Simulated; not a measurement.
# PbSe: the cost of one run

The runs shown are made with an electronic-structure code. PAW datasets, plane waves. All values are calculated for a non-magnetic cell, which may be hypothetical.

### 1 Starting point

The unstrained cell was relaxed with r2SCAN; in each strained cell the atoms were relaxed again with r2SCAN. Names of k-points are those of the unstrained zone, where strain can split equivalent points. First state: -5.0 % equal strain in all in-plane directions.

In-plane lattice: a = 4.166 Å, b = 4.165 Å, γ = 90.0°; thickness between the outer nuclei 3.21 Å. Pb has 5 Se at 2.82–2.97 Å; Se has 5 Pb at 2.82–2.97 Å.

Structure file:

```
Pb Se
1.0
     4.16642    0.00000    0.00000
     0.00000    4.16512    0.00000
     0.00000    0.00000   29.17809
Pb Se
2 2
Cartesian
  0.2091 0.0000 11.1072
  2.2924 2.0826 7.8928
  2.2907 2.0826 10.7089
  0.2075 0.0000 8.2911
```
Periodic in the plane only; c spans the vacuum.


### 2 -5.0 % equal strain in all in-plane directions: PBE

Input file input.yaml:

```yaml
crystal:
  lattice:
    - [4.1664182286, 0.0, 0.0]
    - [0.0, 4.1651178146, 0.0]
    - [0.0, 0.0, 29.1780874004]
  atoms:
    - { symbol: Pb, position: [0.0501972342, 0.0, 0.3806693298] }
    - { symbol: Se, position: [0.5498027658, 0.5, 0.3670195946] }
    - { symbol: Pb, position: [0.5501972342, 0.5, 0.2705042628] }
    - { symbol: Se, position: [0.0498027658, 0.0, 0.284153998] }
  periodic: [true, true, false]
kpoints:
  mp_grid: { grid: [6, 6, 1] }
  band_path:
    path:
      - [0.0, 0.0, 0.0]
      - [0.5, 0.0, 0.0]
      - [0.5, 0.5, 0.0]
      - [0.0, 0.5, 0.0]
      - [0.0, 0.4, 0.0]
      - [0.390625, 0.0, 0.0]
    npoints: 1
hamiltonian:
  xc: pbe
scf:
  occupations: { method: fermi_dirac, width: 0.02 }
  n_extra_bands: 5
output:
  forces: true
  stress: true
  eigenvalues: true
```

On the command line:

```sh
> dft run input.yaml --threads 4 --pin off --max-ram 5529MiB --backend cpu --events-out ev --progress --plain --runs-dir out
```

**Question.** How long does this run take on 4 threads of Intel Xeon 6975P-C (Granite Rapids), shared host, and how much memory does it need?

About 7.2 s, with a peak of 0.92 GiB.
